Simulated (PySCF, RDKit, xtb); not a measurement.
# CH5SeSi+: from the formula to a structure, part 2 of 4

Only the formula CH5SeSi+ is given (charge +1). Aim: find the structure of lowest free energy at 298.15 K, then its properties.

xtb, the unnamed code and PySCF; isolated molecules. The steps go on from the part before.

### Step 5. Third filter: density-functional geometries

4 candidates are relaxed at PBE0-D4/def2-SVP (chosen among the lowest in one piece). The first, c488:

File start.xyz:

```xyz
8
CH5SeSi
C     -1.793451     0.058189    -0.464520
Se     1.316354    -1.537717     0.083233
Si    -0.058648     0.189147     0.235302
H      2.437896    -0.899066     0.746978
H     -2.008466     0.871562    -1.160654
H     -1.933335    -0.884268    -0.997426
H     -2.544770     0.107905     0.324946
H      0.360980     1.424738     0.876700
```

File input.py:

```python
# C[SiH]=[SeH+]
from pyscf import gto, dft
from pyscf.geomopt.geometric_solver import kernel as optimise

molecule = gto.M(
    atom='start.xyz',
    verbose=3,
    max_memory=3720,
    charge=1,
    basis='def2-svp',
)

mf = dft.RKS(molecule, xc='pbe0')
mf = mf.density_fit(auxbasis='def2-universal-jkfit')
mf.max_cycle = 100
mf.disp = 'd4'
mf.conv_tol = 1e-09
mf.grids.level = 3
converged, mol_eq = optimise(mf, maxsteps=120, convergence_set='GAU')
print('converged:', converged)
print(mol_eq.tostring())

mf.reset(mol_eq)
molecule = mol_eq
mf.kernel()
if not mf.converged:
    mf = mf.newton().run(mf.mo_coeff, mf.mo_occ)
e_tot = mf.e_tot
print('Final energy', e_tot)
```

On the command line:

```console
$ OMP_NUM_THREADS=2 python input.py
```

The log of the run:

```text
#|     Arguments passed to driver run_optimizer():      |#
convergence_set           GAU
maxiter                   120
----------------------------------------------------------
Custom engine selected.
Bonds will be generated from interatomic distances less than 1.20 times sum of covalent radii
24 internal coordinates being used (instead of 24 Cartesians)
Internal coordinate system (atoms numbered from 1):
Distance 1-3
Distance 1-5
Distance 1-6
Distance 1-7
Distance 2-3
Distance 2-4
Distance 3-8
Angle 3-1-5
Angle 3-1-6
Angle 3-1-7
Angle 5-1-6
Angle 5-1-7
Angle 6-1-7
Angle 3-2-4
Angle 1-3-8
Angle 2-3-8
Out-of-Plane 3-1-2-8
Dihedral 5-1-3-2
Dihedral 5-1-3-8
Dihedral 6-1-3-2
Dihedral 6-1-3-8
Dihedral 7-1-3-2
Dihedral 7-1-3-8
Dihedral 4-2-3-1
Dihedral 4-2-3-8
Translation-X 1-8
Translation-Y 1-8
Translation-Z 1-8
Rotation-A 1-8
Rotation-B 1-8
Rotation-C 1-8
> ===== Optimization Info: ====
> Job type: Energy minimization
> Maximum number of optimization cycles: 120
> Initial / maximum trust radius (Angstrom): 0.100 / 0.300
> Convergence Criteria:
> Will converge when all 5 criteria are reached:
>  |Delta-E| < 1.00e-06
>  RMS-Grad  < 3.00e-04
>  Max-Grad  < 4.50e-04
>  RMS-Disp  < 1.20e-03
>  Max-Disp  < 1.80e-03
> === End Optimization Info ===

Geometry optimization cycle 1
Cartesian coordinates (Angstrom)
 Atom        New coordinates             dX        dY        dZ
   C  -1.793451   0.058189  -0.464520    0.000000  0.000000  0.000000
  Se   1.316354  -1.537717   0.083233    0.000000  0.000000  0.000000
  Si  -0.058648   0.189147   0.235302    0.000000 -0.000000  0.000000
[... 4 lines of this table left out ...]
   H   0.360980   1.424738   0.876700   -0.000000 -0.000000  0.000000

WARN: Mole.unit (angstrom) is changed to Bohr

converged SCF energy = -2731.02889400147
--------------- DFRKS_Scanner gradients ---------------
         x                y                z
0 C    -0.0184009623     0.0062651885    -0.0024553107
1 Se     0.0170063606    -0.0022108205     0.0056600857
2 Si     0.0140477495     0.0155205947     0.0111630554
[... 4 lines of this table left out ...]
7 H    -0.0061199495    -0.0079939020    -0.0054343885
----------------------------------------------
cycle 1: E = -2731.028894  dE = -2731.03  norm(grad) = 0.0421668
Step    0 : Gradient = 1.491e-02/2.372e-02 (rms/max) Energy = -2731.0288940015
Hessian Eigenvalues: 2.30000e-02 2.30000e-02 2.55382e-02 ... 3.45854e-01 3.46184e-01 3.47012e-01

Geometry optimization cycle 2
Cartesian coordinates (Angstrom)
 Atom        New coordinates             dX        dY        dZ
   C  -1.765625   0.036427  -0.463760    0.027826 -0.021762  0.000760
  Se   1.238258  -1.533428   0.050420   -0.078096  0.004289 -0.032813
  Si  -0.078130   0.185874   0.224930   -0.019482 -0.003273 -0.010372
[... 4 lines of this table left out ...]
   H   0.393651   1.426486   0.889657    0.032671  0.001748  0.012957
converged SCF energy = -2731.0316945994
--------------- DFRKS_Scanner gradients ---------------
         x                y                z
0 C    -0.0003803234     0.0007681077     0.0007621993
1 Se    -0.0042886115    -0.0014634479    -0.0020989359
2 Si     0.0031403960    -0.0003806536     0.0008950973
[... 4 lines of this table left out ...]
7 H    -0.0008012587     0.0017129729     0.0003015881
----------------------------------------------
cycle 2: E = -2731.0316946  dE = -0.0028006  norm(grad) = 0.00701429
Step    1 : Displace = 5.928e-02/1.026e-01 (rms/max) Trust = 1.000e-01 (=) Grad = 2.480e-03/4.994e-03 (rms/max) E (change) = -2731.0316945994 (-2.801e-03) Quality = 0.925
Hessian Eigenvalues: 2.29869e-02 2.30009e-02 2.55382e-02 ... 3.45349e-01 3.46521e-01 3.50968e-01

Geometry optimization cycle 3
Cartesian coordinates (Angstrom)
 Atom        New coordinates             dX        dY        dZ
   C  -1.781403   0.040854  -0.468907   -0.015778  0.004427 -0.005147
  Se   1.298816  -1.536411   0.069061    0.060558 -0.002983  0.018641
  Si  -0.086738   0.131314   0.200238   -0.008608 -0.054560 -0.024692
[... 4 lines of this table left out ...]
   H   0.396169   1.365427   0.868411    0.002518 -0.061059 -0.021246
converged SCF energy = -2731.03188376527
--------------- DFRKS_Scanner gradients ---------------
         x                y                z
0 C     0.0008315245     0.0027981803     0.0016175435
1 Se    -0.0015222688     0.0017671731     0.0001578653
2 Si    -0.0005059742    -0.0050129072    -0.0021872529
[... 4 lines of this table left out ...]
7 H    -0.0001383606     0.0011305599     0.0002824015
----------------------------------------------
cycle 3: E = -2731.03188377  dE = -0.000189166  norm(grad) = 0.00733222
Step    2 : Displace = 5.056e-02/6.435e-02 (rms/max) Trust = 1.414e-01 (+) Grad = 2.592e-03/5.493e-03 (rms/max) E (change) = -2731.0318837653 (-1.892e-04) Quality = 0.582
Hessian Eigenvalues: 2.29122e-02 2.30019e-02 2.55390e-02 ... 3.46015e-01 3.46313e-01 3.47011e-01

Geometry optimization cycle 4
Cartesian coordinates (Angstrom)
 Atom        New coordinates             dX        dY        dZ
   C  -1.777455   0.036163  -0.469758    0.003949 -0.004691 -0.000851
  Se   1.289220  -1.536309   0.064360   -0.009595  0.000102 -0.004702
  Si  -0.083982   0.146026   0.207048    0.002757  0.014712  0.006810
[... 4 lines of this table left out ...]
   H   0.402858   1.374322   0.876412    0.006689  0.008895  0.008000
converged SCF energy = -2731.03198089105
--------------- DFRKS_Scanner gradients ---------------
         x                y                z
0 C    -0.0001838164     0.0007782032     0.0003583178
1 Se     0.0001957980     0.0004063935     0.0002825619
2 Si     0.0003222460    -0.0005654976    -0.0000954844
[... 4 lines of this table left out ...]
7 H    -0.0001800743     0.0001498931    -0.0001099124
----------------------------------------------
cycle 4: E = -2731.03198089  dE = -9.71258e-05  norm(grad) = 0.00136602
Step    3 : Displace = 1.086e-02/1.637e-02 (rms/max) Trust = 1.414e-01 (=) Grad = 4.830e-04/8.762e-04 (rms/max) E (change) = -2731.0319808911 (-9.713e-05) Quality = 1.094
Hessian Eigenvalues: 2.26417e-02 2.29956e-02 2.55352e-02 ... 3.45955e-01 3.46511e-01 3.47818e-01

Geometry optimization cycle 5
Cartesian coordinates (Angstrom)
 Atom        New coordinates             dX        dY        dZ
   C  -1.777067   0.034547  -0.470540    0.000388 -0.001616 -0.000782
  Se   1.289982  -1.535972   0.063200    0.000761  0.000337 -0.001160
  Si  -0.084252   0.146017   0.207161   -0.000270 -0.000009  0.000113
[... 4 lines of this table left out ...]
   H   0.405074   1.371824   0.878854    0.002215 -0.002498  0.002443
converged SCF energy = -2731.03198593954
--------------- DFRKS_Scanner gradients ---------------
         x                y                z
0 C    -0.0000675338     0.0001349056     0.0000565703
1 Se    -0.0000384795    -0.0000344794     0.0000222582
2 Si     0.0000720121     0.0000159490     0.0000542458
[... 4 lines of this table left out ...]
7 H    -0.0000139838     0.0000126857    -0.0000919194
----------------------------------------------
cycle 5: E = -2731.03198594  dE = -5.04849e-06  norm(grad) = 0.000259783
Step    4 : Displace = 2.676e-03/4.146e-03 (rms/max) Trust = 2.000e-01 (+) Grad = 9.185e-05/1.611e-04 (rms/max) E (change) = -2731.0319859395 (-5.048e-06) Quality = 1.209
Hessian Eigenvalues: 1.63586e-02 2.29938e-02 2.55313e-02 ... 3.46044e-01 3.46511e-01 3.52830e-01

Geometry optimization cycle 6
Cartesian coordinates (Angstrom)
 Atom        New coordinates             dX        dY        dZ
   C  -1.776857   0.033773  -0.470843    0.000210 -0.000774 -0.000303
  Se   1.291786  -1.535189   0.062219    0.001804  0.000783 -0.000980
  Si  -0.084340   0.145333   0.207328   -0.000088 -0.000684  0.000167
[... 4 lines of this table left out ...]
   H   0.405120   1.369938   0.881237    0.000046 -0.001886  0.002383
converged SCF energy = -2731.03198732238
--------------- DFRKS_Scanner gradients ---------------
         x                y                z
0 C     0.0000114920    -0.0000849630    -0.0000596000
1 Se    -0.0000238344    -0.0000857010     0.0000096488
2 Si    -0.0000576188     0.0001046045     0.0000430541
[... 4 lines of this table left out ...]
7 H     0.0000597943    -0.0000020105    -0.0000593978
----------------------------------------------
cycle 6: E = -2731.03198732  dE = -1.38285e-06  norm(grad) = 0.000237215
Step    5 : Displace = 2.151e-03/3.096e-03 (rms/max) Trust = 2.828e-01 (+) Grad = 8.387e-05/1.269e-04 (rms/max) E (change) = -2731.0319873224 (-1.383e-06) Quality = 1.534
Hessian Eigenvalues: 4.29495e-03 2.29938e-02 2.55923e-02 ... 3.46387e-01 3.46962e-01 3.49677e-01

Geometry optimization cycle 7
Cartesian coordinates (Angstrom)
 Atom        New coordinates             dX        dY        dZ
   C  -1.776046   0.032207  -0.471029    0.000811 -0.001567 -0.000186
  Se   1.296100  -1.532653   0.058972    0.004314  0.002536 -0.003248
  Si  -0.084300   0.144149   0.208632    0.000040 -0.001184  0.001304
[... 4 lines of this table left out ...]
   H   0.403436   1.366357   0.888256   -0.001684 -0.003581  0.007019
converged SCF energy = -2731.03199000628
--------------- DFRKS_Scanner gradients ---------------
         x                y                z
0 C     0.0001297155    -0.0003602552    -0.0002278730
1 Se    -0.0000240693    -0.0001412324    -0.0000109865
2 Si    -0.0002137066     0.0001924373     0.0000191696
[... 4 lines of this table left out ...]
7 H     0.0001382608    -0.0000252508    -0.0000131154
----------------------------------------------
cycle 7: E = -2731.03199001  dE = -2.68389e-06  norm(grad) = 0.000615037
Step    6 : Displace = 5.785e-03/8.378e-03 (rms/max) Trust = 3.000e-01 (+) Grad = 2.174e-04/4.456e-04 (rms/max) E (change) = -2731.0319900063 (-2.684e-06) Quality = 1.460
Hessian Eigenvalues: 1.55853e-03 2.29949e-02 2.56965e-02 ... 3.46264e-01 3.46757e-01 3.55739e-01

Geometry optimization cycle 8
Cartesian coordinates (Angstrom)
 Atom        New coordinates             dX        dY        dZ
   C  -1.774231   0.029638  -0.470571    0.001815 -0.002568  0.000458
  Se   1.303859  -1.527307   0.052133    0.007759  0.005346 -0.006838
  Si  -0.083968   0.142452   0.212267    0.000331 -0.001697  0.003635
[... 4 lines of this table left out ...]
   H   0.398652   1.360932   0.902319   -0.004784 -0.005425  0.014063
converged SCF energy = -2731.03199410367
--------------- DFRKS_Scanner gradients ---------------
         x                y                z
0 C     0.0002395570    -0.0005700613    -0.0003867689
1 Se    -0.0000190610    -0.0001532241    -0.0000185046
2 Si    -0.0003226619     0.0002187725    -0.0000151029
[... 4 lines of this table left out ...]
7 H     0.0001826008    -0.0000340996     0.0000413839
----------------------------------------------
cycle 8: E = -2731.0319941  dE = -4.0974e-06  norm(grad) = 0.000941717
Step    7 : Displace = 1.151e-02/1.613e-02 (rms/max) Trust = 3.000e-01 (=) Grad = 3.329e-04/7.293e-04 (rms/max) E (change) = -2731.0319941037 (-4.097e-06) Quality = 1.391
Hessian Eigenvalues: 8.17421e-04 2.29986e-02 2.58108e-02 ... 3.46178e-01 3.46643e-01 3.57653e-01

Geometry optimization cycle 9
Cartesian coordinates (Angstrom)
 Atom        New coordinates             dX        dY        dZ
   C  -1.771614   0.026591  -0.468967    0.002616 -0.003048  0.001603
  Se   1.313769  -1.519608   0.042548    0.009910  0.007699 -0.009585
  Si  -0.083345   0.140652   0.218512    0.000624 -0.001800  0.006245
[... 4 lines of this table left out ...]
   H   0.390993   1.354969   0.921530   -0.007659 -0.005962  0.019211
converged SCF energy = -2731.03199860124
--------------- DFRKS_Scanner gradients ---------------
         x                y                z
0 C     0.0002644307    -0.0005264086    -0.0004137725
1 Se    -0.0000174460    -0.0001048619    -0.0000142594
2 Si    -0.0002795731     0.0001547930    -0.0000309639
[... 4 lines of this table left out ...]
7 H     0.0001377325    -0.0000315210     0.0000653868
----------------------------------------------
cycle 9: E = -2731.0319986  dE = -4.49756e-06  norm(grad) = 0.000897004
Step    8 : Displace = 1.595e-02/2.168e-02 (rms/max) Trust = 3.000e-01 (=) Grad = 3.171e-04/7.199e-04 (rms/max) E (change) = -2731.0319986012 (-4.498e-06) Quality = 1.281
Hessian Eigenvalues: 6.68441e-04 2.30010e-02 2.57218e-02 ... 3.46009e-01 3.46594e-01 3.53608e-01

Geometry optimization cycle 10
Cartesian coordinates (Angstrom)
 Atom        New coordinates             dX        dY        dZ
   C  -1.769769   0.024816  -0.466909    0.001845 -0.001775  0.002058
  Se   1.319974  -1.514024   0.036012    0.006204  0.005584 -0.006536
  Si  -0.082854   0.139832   0.224065    0.000491 -0.000820  0.005554
[... 4 lines of this table left out ...]
   H   0.385194   1.352215   0.934498   -0.005800 -0.002754  0.012968
converged SCF energy = -2731.0320013165
--------------- DFRKS_Scanner gradients ---------------
         x                y                z
0 C     0.0001562840    -0.0002196545    -0.0002576068
1 Se    -0.0000121863    -0.0000275063     0.0000000627
2 Si    -0.0001049532     0.0000316116    -0.0000177439
[... 4 lines of this table left out ...]
7 H     0.0000381344    -0.0000081859     0.0000437029
----------------------------------------------
cycle 10: E = -2731.03200132  dE = -2.71527e-06  norm(grad) = 0.000447119
Step    9 : Displace = 1.114e-02/1.593e-02 (rms/max) Trust = 3.000e-01 (=) Grad = 1.581e-04/3.729e-04 (rms/max) E (change) = -2731.0320013165 (-2.715e-06) Quality = 1.198
Hessian Eigenvalues: 7.32773e-04 2.29107e-02 2.45283e-02 ... 3.45346e-01 3.46654e-01 3.49467e-01

Geometry optimization cycle 11
Cartesian coordinates (Angstrom)
 Atom        New coordinates             dX        dY        dZ
   C  -1.769330   0.024475  -0.465652    0.000439 -0.000340  0.001257
  Se   1.321085  -1.512506   0.034769    0.001112  0.001518 -0.001243
  Si  -0.082748   0.139962   0.226353    0.000107  0.000130  0.002288
[... 4 lines of this table left out ...]
   H   0.383803   1.352639   0.937147   -0.001391  0.000424  0.002649
converged SCF energy = -2731.03200208546
--------------- DFRKS_Scanner gradients ---------------
         x                y                z
0 C     0.0000391425     0.0000199953    -0.0000863686
1 Se    -0.0000084001     0.0000079618     0.0000056733
2 Si     0.0000141179    -0.0000268357     0.0000017361
[... 4 lines of this table left out ...]
7 H    -0.0000174244     0.0000038653     0.0000108270
----------------------------------------------
cycle 11: E = -2731.03200209  dE = -7.68957e-07  norm(grad) = 0.000119574
Step   10 : Displace = 2.836e-03/4.476e-03 (rms/max) Trust = 3.000e-01 (=) Grad = 4.228e-05/9.691e-05 (rms/max) E (change) = -2731.0320020855 (-7.690e-07) Quality = 1.096
Hessian Eigenvalues: 7.76345e-04 2.10795e-02 2.33346e-02 ... 3.44435e-01 3.46660e-01 3.49359e-01

Geometry optimization cycle 12
Cartesian coordinates (Angstrom)
 Atom        New coordinates             dX        dY        dZ
   C  -1.769348   0.024379  -0.465237   -0.000018 -0.000096  0.000415
  Se   1.320990  -1.512401   0.035305   -0.000095  0.000106  0.000536
  Si  -0.082757   0.140157   0.226758   -0.000010  0.000195  0.000405
[... 4 lines of this table left out ...]
   H   0.384162   1.353315   0.936442    0.000359  0.000675 -0.000705
converged SCF energy = -2731.03200220748
--------------- DFRKS_Scanner gradients ---------------
         x                y                z
0 C    -0.0000005076     0.0000590835    -0.0000177844
1 Se    -0.0000055113     0.0000069657     0.0000042034
2 Si     0.0000292275    -0.0000222495     0.0000054527
[... 4 lines of this table left out ...]
7 H    -0.0000183273     0.0000026441    -0.0000013358
----------------------------------------------
cycle 12: E = -2731.03200221  dE = -1.22024e-07  norm(grad) = 8.17542e-05
Step   11 : Displace = 7.659e-04/1.215e-03 (rms/max) Trust = 3.000e-01 (=) Grad = 2.890e-05/6.170e-05 (rms/max) E (change) = -2731.0320022075 (-1.220e-07) Quality = 1.143
Hessian Eigenvalues: 7.76345e-04 2.10795e-02 2.33346e-02 ... 3.44435e-01 3.46660e-01 3.49359e-01
Converged! =D

converged: True
C          -1.76934848        0.02437873       -0.46523684
Se          1.32099014       -1.51240063        0.03530512
Si         -0.08275749        0.14015657        0.22675757
[... 4 lines of this table left out ...]
H           0.38416200        1.35331462        0.93644201
converged SCF energy = -2731.03200220791
Final energy -2731.032002207915
```

Run time: 2.2 min. Hardware: 2 threads of Intel Xeon at 2.50GHz (Skylake/Cascade Lake), shared host; peak memory 0.89 GiB.

Energy change by step (eV): 0.0000, -0.0762, -0.0814, -0.0840, -0.0841, -0.0842, -0.0842, -0.0844, -0.0845, -0.0846, -0.0846, -0.0846.

After the run. Bond lengths: C1–Si3 1.827 Å, Se2–Si3 2.177 Å, Se2–H4 1.477 Å, C1–H5 1.105 Å, C1–H6 1.099 Å, C1–H7 1.105 Å, Si3–H8 1.481 Å. Angles: C1–Si3–Se2 120.9°, C1–Si3–H8 121.6°, Se2–Si3–H8 117.4°, Si3–C1–H5 109.0°, Si3–C1–H6 112.6°, Si3–C1–H7 108.9°, Si3–Se2–H4 92.1°, H5–C1–H6 109.6°, H5–C1–H7 107.1°, H6–C1–H7 109.6°.

[end of part 2 of 4]
